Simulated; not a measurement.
# C2HO (ethynyloxy radical) at U-r2SCAN/STO-3G

What is the electronic atomisation energy of C2HO (ethynyloxy radical) at U-r2SCAN/STO-3G? 

The calculation is run with an electronic-structure code.

53 further runs of the same task are left out: 1 that didn't finish, 52 set aside as unsound or not needed.

### 1 Starting point

C2HO: 4 atoms, total charge 0, spin state doublet. As SMILES, `C#C[O]`. The coordinates come from a PBE0-D4/def2-TZVP relaxation.

Bond lengths: C1–C2 1.288 Å, C2–O3 1.167 Å, C1–H4 1.072 Å. Angles: C1–C2–O3 170.9°, C2–C1–H4 137.7°.

### 2 The energy at U-r2SCAN/STO-3G

run.yaml reads:

```yaml
crystal:
  periodic: [false, false, false]
  atoms:
    - symbol: C
      position_ang: [-0.562500, 0.217400, -0.417800]
    - symbol: C
      position_ang: [0.342300, -0.396600, 0.262400]
    - symbol: O
      position_ang: [1.068800, -1.106500, 0.836800]
    - symbol: H
      position_ang: [-0.793100, 1.225500, -0.701600]
basis:
  gaussian:
    orbitals: STO-3G
magnetization:
  spin_polarized: true
  initial_magnetization: 1
hamiltonian:
  xc: r2scan
accuracy: high
```

Command:

```
$ dft run run.yaml --threads 1 --pin off --max-ram 2610MiB --events-out events.jsonl --progress --plain --runs-dir runs
```

The log of the run:

```text
Warning: RAYON_NUM_THREADS=1 ignored (pool sized by the plan → 1); use --threads N
Functional definition: r2SCAN
  name "r2SCAN"
  parameter k0 = 0.174
  parameter k1 = 0.065
  parameter a1 = 4.9479
  exchange = r2scan_x(k0 = k0, k1 = k1, a1 = a1)
  correlation = r2scan_c
271 factors; integrals over basis functions are off by at most 2.7e-8 eV
mean field evaluation 1: about -4076.5318 eV, gradient 1.2e1 eV
mean field evaluation 2: about -4070.4448 eV, gradient 3.4e1 eV
mean field evaluation 4: about -4077.5148 eV, gradient 1.2e0 eV
mean field evaluation 8: about -4077.4559 eV, gradient 2.4e-2 eV
mean field evaluation 16: about -4077.4560 eV, gradient 4.6e-5 eV
mean field evaluation 32: about -4077.2700 eV, gradient 1.9e0 eV
mean field -4077.45595978 eV, -149.8437427230 hartree, gradient 2.9e-8 eV, S^2 0.764178; 3 other end points of the search recorded, 0 dependent functions left out
reference -4077.45596023 eV, -149.8437427397 hartree; 11, 10 occupied and 5, 6 virtual orbitals, 271 factors
Total energy: -4077.45596023 eV, -149.8437427397 hartree
```

Run time: 5.7 s. Hardware: 1 thread of Arm Neoverse V1, shared host; peak memory 0.19 GiB.

### 3 The C atom at the same level

in.yaml reads:

```yaml
crystal:
  periodic: [false, false, false]
  atoms:
    - {symbol: C, position_ang: [0.000000, 0.000000, 0.000000]}
basis:
  gaussian: {orbitals: STO-3G}
magnetization: {spin_polarized: true, initial_magnetization: 2}
hamiltonian: {xc: {name: r2SCAN}}
accuracy: high
```

Run the same way, it converges to -37.32969 Eh (log not shown).

### 4 The H atom

molecule.yaml reads:

```yaml
crystal:
  periodic: [false, false, false]
  atoms:
    - symbol: H
      position_ang: [0.000000, 0.000000, 0.000000]
basis:
  gaussian:
    orbitals: STO-3G
hamiltonian:
  xc: {name: r2SCAN}
accuracy: high
magnetization:
  spin_polarized: true
  initial_magnetization: 1
```

Run the same way, it converges to -0.46646 Eh (log not shown).

### 5 The O atom, same level

job.yaml reads:

```yaml
basis:
  gaussian:
    orbitals: STO-3G
crystal:
  periodic: [false, false, false]
  atoms:
    - {symbol: O, position_ang: [0.000000, 0.000000, 0.000000]}
magnetization:
  spin_polarized: true
  initial_magnetization: 2
hamiltonian:
  xc: {name: r2SCAN}
accuracy: high
```

Run the same way, it converges to -74.01525 Eh (log not shown).

### 6 Outcome

Level: U-r2SCAN/STO-3G.

```
                     quantity          value
       molecule: total energy  -149.84374 Eh
               molecule: ⟨S²⟩          0.764
         C atom: total energy   -37.32969 Eh
                 C atom: ⟨S²⟩          2.000
         H atom: total energy    -0.46646 Eh
                 H atom: ⟨S²⟩          0.750
         O atom: total energy   -74.01525 Eh
                 O atom: ⟨S²⟩          2.000
electronic atomisation energy      19.120 eV
```

In words: Taking the molecule apart into free atoms costs 19.12 eV (441 kcal/mol), before zero-point energy and without spin-orbit coupling. In a minimal basis such a difference can be off by several eV, whatever the method.
